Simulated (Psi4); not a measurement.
# A workflow on CH3FZn (SMILES [CH3][Zn][F])

Wanted: a series of 10 runs (PBE-D4/def2-SVP, PBE0-D4/def2-TZVP, PBE-D4/def2-TZVPP, r2SCAN-D4/def2-TZVPP, B3LYP-D4/def2-TZVPP, PBE0-D4/def2-TZVPP, wB97M-V/def2-TZVPP, CCSD(T)/def2-TZVPP, and more) of CH3FZn. 

Program for the calculation: Psi4 1.11.

### Step 1. The structure to begin with

The species is CH3FZn (6 atoms), meant as a singlet with charge 0. SMILES: `[CH3][Zn][F]`. The shape comes from GFN2-xTB, rattled, which is rough for such elements, and wasn't checked as a minimum. The run starts from this shape.

Bond lengths: C1–Zn2 2.041 Å, Zn2–F3 1.661 Å, C1–H4 1.068 Å, C1–H5 1.064 Å, C1–H6 1.091 Å. Angles: C1–Zn2–F3 178.7°, Zn2–C1–H4 111.7°, Zn2–C1–H5 106.4°, Zn2–C1–H6 106.5°, H4–C1–H5 112.0°, H4–C1–H6 110.5°, H5–C1–H6 109.7°.

### Step 2. A geometry optimisation at PBE-D4/def2-SVP (density fitting) (run 1)

File calc.inp:

```
memory 3300 MB

molecule {
  0 1
  C      0.471802    -0.482239     0.409305
  Zn    -0.721972     0.712971    -0.735957
  F     -1.722385     1.667043    -1.656167
  H      0.021293    -1.433506     0.588312
  H      1.395099    -0.571061    -0.111827
  H      0.629465     0.047845     1.349194
  symmetry c1
}

set {
  scf_type                df
  geom_maxiter            60
  max_force_g_convergence 0.0005
}

E, wfn = optimize("pbe-d4/def2-SVP", return_wfn=True)
```

Launch:

```bash
$ psi4 -n 2 calc.inp calc.out
```

calc.out:

```text
[...]
  Running in c1 symmetry.
[...]
  Nuclear repulsion =  172.054553865365136
[...]
  Multiplicity = 1
[...]
  Nalpha       = 24
  Nbeta        = 24
[...]
    Number of basis functions: 74
[...]
   @DF-RKS iter   1: -1916.44548407974639   -1.18516e+00   3.12029e-02 ADIIS/DIIS
[...]
   @DF-RKS iter   8: -1918.38265146602703   -1.36424e-12   1.89981e-09 DIIS
[...]
  @DF-RKS Final Energy: -1918.38265146602703
   => Energetics <=
    Nuclear Repulsion Energy =            170.3602056211530282
    One-Electron Energy =               -3013.7605925420739368
    Two-Electron Energy =                1012.7105531795788238
    DFT Exchange-Correlation Energy =     -87.6903837101455821
    Empirical Dispersion Energy =          -0.0024340145391167
    VV10 Nonlocal Energy =                  0.0000000000000000
    Total Energy =                      -1918.3826514660270277
[...]
 Multipole Moments:
 ------------------------------------------------------------------------------------
     Multipole            Electronic (a.u.)      Nuclear  (a.u.)        Total (a.u.)
 ------------------------------------------------------------------------------------
 L = 1.  Multiply by 2.5417464519 to convert [e a0] to [Debye]
 Dipole X            :         -4.2700343            4.8342723            0.5642380
 Dipole Y            :          4.0966578           -4.6351860           -0.5385281
 Dipole Z            :         -4.0203635            4.5460107            0.5256472
 Magnitude           :                                                    0.9405754
[...]
  -Total Gradient:
     Atom            X                  Y                   Z
    ------   -----------------  -----------------  -----------------
       1        0.000044654811    -0.000230652122     0.000129991419
       2        0.000205856111    -0.000079543966     0.000075932628
       3       -0.000178504150     0.000137929220    -0.000113442072
       4        0.000049327917     0.000053697950    -0.000011594813
       5       -0.000032520022     0.000014812467     0.000004342029
       6       -0.000025912589     0.000047342827    -0.000035516785
[...]
```

The script printed:

```text
Optimizer: Optimization complete!
```

It took 84 s on 2 threads of Intel Xeon at 2.50GHz (Skylake/Cascade Lake), shared host; peak memory 0.51 GiB.

Steps, from the record of the run:

```csv
step,energy from the first frame kept (eV),largest force (eV/Å)
0,0.0000,4.2510
1,-0.2682,1.0148
2,-0.2904,0.1413
3,-0.2921,0.0668
4,-0.2922,0.0138
```

After the run. Bond lengths: C1–Zn2 1.921 Å, Zn2–F3 1.757 Å, C1–H4 1.108 Å, C1–H5 1.108 Å, C1–H6 1.109 Å. Angles: C1–Zn2–F3 179.8°, Zn2–C1–H4 110.6°, Zn2–C1–H5 110.6°, Zn2–C1–H6 110.5°, H4–C1–H5 108.3°, H4–C1–H6 108.3°, H5–C1–H6 108.3°.

### Step 3. A geometry optimisation at PBE0-D4/def2-TZVP (density fitting) (run 2)

File calc.dat:

```
memory 3300 mb

molecule molecule1 {
  0 1
  C      0.441430    -0.410605     0.365058
  Zn    -0.705502     0.689917    -0.714293
  F     -1.757401     1.696379    -1.697278
  H     -0.021833    -1.401819     0.542331
  H      1.417553    -0.566736    -0.136470
  H      0.627140     0.068304     1.347403
  symmetry c1
}

set scf_type df
set geom_maxiter 50
set max_force_g_convergence 0.0002

e_tot, wfn = optimize("pbe0-d4/def2-TZVP", return_wfn=True)
print_variables()
```

Launch:

```bash
$ psi4 -n 2 calc.dat calc.out
```

calc.out:

```text
[...]
  Running in c1 symmetry.
[...]
  Nuclear repulsion =  170.360170439324889
[...]
  Multiplicity = 1
[...]
  Nalpha       = 24
  Nbeta        = 24
[...]
    Number of basis functions: 128
[...]
   @DF-RKS iter   1: -1916.29739906680311   -7.41246e-01   3.20389e-02 ADIIS/DIIS
[...]
   @DF-RKS iter   7: -1918.84966531975442   -3.63798e-12   4.80046e-09 DIIS
[...]
  @DF-RKS Final Energy: -1918.84966531975442
   => Energetics <=
    Nuclear Repulsion Energy =            171.0309382111855996
    One-Electron Energy =               -3016.3675477468586905
    Two-Electron Energy =                 992.8319068288287781
    DFT Exchange-Correlation Energy =     -66.3429330051089181
    Empirical Dispersion Energy =          -0.0020296078010004
    VV10 Nonlocal Energy =                  0.0000000000000000
    Total Energy =                      -1918.8496653197544219
[...]
 Multipole Moments:
 ------------------------------------------------------------------------------------
     Multipole            Electronic (a.u.)      Nuclear  (a.u.)        Total (a.u.)
 ------------------------------------------------------------------------------------
 L = 1.  Multiply by 2.5417464519 to convert [e a0] to [Debye]
 Dipole X            :         -4.1401481            4.8029303            0.6627823
 Dipole Y            :          3.9694046           -4.6035260           -0.6341214
 Dipole Z            :         -3.8941992            4.5139994            0.6198002
 Magnitude           :                                                    1.1070423
[...]
  -Total Gradient:
     Atom            X                  Y                   Z
    ------   -----------------  -----------------  -----------------
       1       -0.000279519531     0.000223397809    -0.000236643992
       2        0.000107815673    -0.000062297686     0.000030017901
       3       -0.000019627874     0.000002553624     0.000022481239
       4        0.000102872913    -0.000043360243     0.000072586543
       5        0.000051047624    -0.000072038308     0.000097406252
       6        0.000068649875    -0.000078459006     0.000042421057
[...]
```

The script printed:

```text
Optimizer: Optimization complete!
```

Run time: 59 s. Hardware: 2 threads of Intel Xeon at 2.50GHz (Skylake/Cascade Lake), shared host; peak memory 0.71 GiB.

Step by step:

```csv
step,energy from the first frame kept (eV),largest force (eV/Å)
0,0.0000,0.5516
1,-0.0151,0.0326
2,-0.0152,0.0221
```

After the run. Bond lengths: C1–Zn2 1.913 Å, Zn2–F3 1.755 Å, C1–H4 1.091 Å, C1–H5 1.091 Å, C1–H6 1.091 Å. Angles: C1–Zn2–F3 179.9°, Zn2–C1–H4 110.4°, Zn2–C1–H5 110.4°, Zn2–C1–H6 110.4°, H4–C1–H5 108.5°, H4–C1–H6 108.5°, H5–C1–H6 108.5°.

### Step 4. Vibrational wavenumbers at PBE0-D4/def2-TZVP (density fitting) (run 3)

File input.inp:

```
memory 3300 MB

molecule {
  0 1
  C      0.437379    -0.406033     0.360782
  Zn    -0.705036     0.689201    -0.713286
  F     -1.754869     1.694366    -1.696413
  H     -0.021847    -1.380943     0.532971
  H      1.397024    -0.557763    -0.136262
  H      0.618643     0.067367     1.327266
  symmetry c1
}

set globals {
  basis                      def2-TZVP
  scf_type                   df
  rotational_symmetry_number 3
}

frequencies('pbe0-d4')
```

Launch:

```bash
$ psi4 -n 2 input.inp input.out
```

input.out:

```text
Psi4 1.11 release

         ----------------------------------------------------------
                                   FINDIF
         ----------------------------------------------------------

[... 214 lines left out ...]
   @DF-RKS iter   4: -1918.79659948410699   -3.32209e-01   2.46735e-03 ADIIS/DIIS
[... 46 lines left out ...]
    One-Electron Energy =               -3016.3675156276631242
[... 241 lines left out ...]
   @DF-RKS iter   1: -1916.29825331755546   -7.18082e-01   3.20343e-02 ADIIS/DIIS
[... 19 lines left out ...]
    Final Occupation by Irrep:
[... 166 lines left out ...]
                           Total Energy        Delta E     RMS |[F,P]|
[... 14 lines left out ...]
   @DF-RKS iter  13: -1918.84966620743216   -2.27374e-12   2.05306e-09 DIIS
[... 103 lines left out ...]
    Weights Tolerance      =       1.00E-15
[... 1 line left out ...]
  -Total Gradient:
     Atom            X                  Y                   Z
    ------   -----------------  -----------------  -----------------
       1       -0.000304525277     0.000681544416     0.000294728505
       2        0.000148815575    -0.000023689663     0.000025918693
       3       -0.000025981550    -0.000002094218     0.000024056703
       4       -0.000000842375    -0.000212601839     0.000263694153
       5        0.000331388814    -0.000052036200    -0.000100470498
       6       -0.000118443021    -0.000422395610    -0.000478859610

	total time  =          6 seconds =       0.10 minutes

    Psi4 run time: 0:00:23.86

[set-up sections that repeat, and orbital energies of the middle runs, are left out above]
```

Run time: 12 min. Hardware: 2 threads of Intel Xeon at 2.50GHz (Skylake/Cascade Lake), shared host.

Time ran out before the run finished.

Runs 4 to 9 aren't shown in full; the table further down has their settings and results.

### Step 5. The energy at MP2/def2-QZVPP (density fitting, density fitting for correlation) (run 10)

File input.inp:

```
memory 3.3 GB

molecule system {
  0 1
  C      0.437379    -0.406033     0.360782
  Zn    -0.705036     0.689201    -0.713286
  F     -1.754869     1.694366    -1.696413
  H     -0.021847    -1.380943     0.532971
  H      1.397024    -0.557763    -0.136262
  H      0.618643     0.067367     1.327266
  units angstrom
  symmetry c1
}

set basis def2-QZVPP
set reference rhf
set scf_type df
set num_frozen_docc 7

result, w = energy('mp2', return_wfn=True)
print_variables()
```

Launch:

```bash
$ psi4 -i input.inp -o input.out -n 2
```

input.out:

```text
[...]
  Running in c1 symmetry.
[...]
  Nuclear repulsion =  171.030923183384289
[...]
  Multiplicity = 1
[...]
  Nalpha       = 24
  Nbeta        = 24
[...]
    Number of basis functions: 304
[...]
   @DF-RHF iter   1: -1915.07127130761182   -2.46715e+00   1.16720e-02 ADIIS/DIIS
[...]
   @DF-RHF iter  13: -1916.99262463849504   -1.12095e-10   7.25973e-09 DIIS
[...]
    Orbital Energies [Eh]
    ---------------------
    Doubly Occupied:
       1A   -353.330981     2A    -44.390154     3A    -38.955902
       4A    -38.955901     5A    -38.950583     6A    -26.194930
       7A    -11.210467     8A     -5.667786     9A     -3.873374
      10A     -3.873374    11A     -3.869924    12A     -1.468720
      13A     -0.932705    14A     -0.821581    15A     -0.821580
      16A     -0.820120    17A     -0.820119    18A     -0.806519
      19A     -0.570758    20A     -0.558572    21A     -0.558567
      22A     -0.544683    23A     -0.544673    24A     -0.418636
[...]
  @DF-RHF Final Energy: -1916.99262463849504
   => Energetics <=
    Nuclear Repulsion Energy =            171.0309231833842887
    One-Electron Energy =               -3018.1258730968220334
    Two-Electron Energy =                 930.1023252749424728
    Total Energy =                      -1916.9926246384952719
[...]
 Multipole Moments:
 ------------------------------------------------------------------------------------
     Multipole            Electronic (a.u.)      Nuclear  (a.u.)        Total (a.u.)
 ------------------------------------------------------------------------------------
 L = 1.  Multiply by 2.5417464519 to convert [e a0] to [Debye]
 Dipole X            :         -4.1664069            4.8029293            0.6365224
 Dipole Y            :          3.9948497           -4.6035263           -0.6086767
 Dipole Z            :         -3.9196484            4.5139993            0.5943509
 Magnitude           :                                                    1.0624975
[...]
```

Wall time 22 s (2 threads of Intel Xeon at 2.50GHz (Skylake/Cascade Lake), shared host); peak memory 0.91 GiB.

### Step 6. The series

```csv
run,level,geom maxiter,max force g convergence,energy (Eh),HOMO energy (eV),LUMO energy (eV),HOMO–LUMO gap (eV),wall time
1,PBE-D4/def2-SVP (density fitting),60,0.0005,-1918.382651,-7.11,-1.07,6.03,84 s
2,PBE0-D4/def2-TZVP (density fitting),50,0.0002,-1918.849665,-8.79,-0.51,8.27,59 s
3,PBE0-D4/def2-TZVP (density fitting),–,–,timeout,–,–,–,12 min
4,PBE-D4/def2-TZVPP (density fitting),–,–,-1918.829893,-7.63,-1.35,6.28,39 s
5,r2SCAN-D4/def2-TZVPP (density fitting),–,–,timeout,–,–,–,2 min
6,B3LYP-D4/def2-TZVPP (density fitting),–,–,-1919.306703,-8.61,-0.86,7.75,41 s
7,PBE0-D4/def2-TZVPP (density fitting),–,–,-1918.851486,-8.79,-0.51,8.28,42 s
8,wB97M-V/def2-TZVPP (density fitting),–,–,timeout,–,–,–,2 min
9,"CCSD(T)/def2-TZVPP (density fitting, density fitting for correlation)",–,–,-1918.181028,-11.42,1.88,13.30,12 min
10,"MP2/def2-QZVPP (density fitting, density fitting for correlation)",–,–,-1918.350082,-11.39,1.26,12.65,22 s
```

### Step 7. Summary of results

| quantity | value |
| --- | --- |
| run 10, MP2/def2-QZVPP: total energy | -1918.35008 Eh |
| run 10, MP2/def2-QZVPP: HOMO energy (Hartree–Fock orbitals) | -11.39 eV |
| run 10, MP2/def2-QZVPP: LUMO energy (Hartree–Fock orbitals) | 1.26 eV |
| run 10, MP2/def2-QZVPP: HOMO–LUMO gap (Hartree–Fock orbitals) | 12.65 eV |
| run 10, MP2/def2-QZVPP: correlation energy (7 core orbitals frozen) | -1357.5 mEh |

**Reading.** Over runs 4, 6, 7 the dipole moment (its size) runs from 2.76 D (PBE-D4/def2-TZVPP) to 2.85 D (B3LYP-D4/def2-TZVPP). Over runs 4, 6, 7 the HOMO–LUMO gap runs from 6.28 eV (PBE-D4/def2-TZVPP) to 8.28 eV (PBE0-D4/def2-TZVPP). Totals of different functionals can't be ranked against each other. All runs together took 33 min, the longest 12 min. 3 of the 10 runs did not end normally.
